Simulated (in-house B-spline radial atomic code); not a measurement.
# No⁶⁺: ionisation energy by several methods

An exercise on one series of results from a longer session: the logs are not shown, and one member is left open.

Program: in-house B-spline radial atomic code version 1. Level of theory: non-relativistic, several functionals, spin-polarised, exact exchange averaged over the configuration; spherical all-electron atom at the radial basis limit. These are calculated values, not measurements, unless marked.

### The system

| Property | Result |
| --- | --- |
| element | nobelium (Z = 102) |
| charge | +6 |
| electrons | 96 |
| configuration | [Rn] 5f10 |
| nucleus | point |

Outer shells as boxes (Hund's rule):

[Rn] 5f10
```
[Rn] core
5f [↑↓][↑↓][↑↓][↑ ][↑ ][↑ ][↑ ]
```

Where spins are not typed, each open shell is filled with up spins first.

The first run:

Settings of the run:

```ini
Z = 102
electrons = 96.0
configuration = [Rn] 5f10
hamiltonian = nr
method = m062x
spin_polarised = True
exact_exchange = averaged over the configuration
```

Launch:

```console
python run_scf.py task.json out
```

The settings of every run stand in task.json; they run in order.

Among the steps run: M06-2X; B97-1; ωB97X; B3LYP; BHandHLYP.

One table of the session follows, with a row left open; its other results are not shown here.

```
   method  ΔSCF (eV)
   M06-2X     112.74
    B97-1          ?
    B3LYP     112.84
BHandHLYP     112.25
    ωB97X     112.70
```

**Question.** Estimate the row for B97-1.

**Answer.** ΔSCF (eV): 112.85. In the column «ΔSCF (eV)» it is the highest.

Limits of these values: These runs leave out relativity, which matters at this nuclear charge.

Run times: 5 timed runs behind this took 0.85 to 4.7 s of wall time each (median 0.88 s), on one thread (processor not recorded).
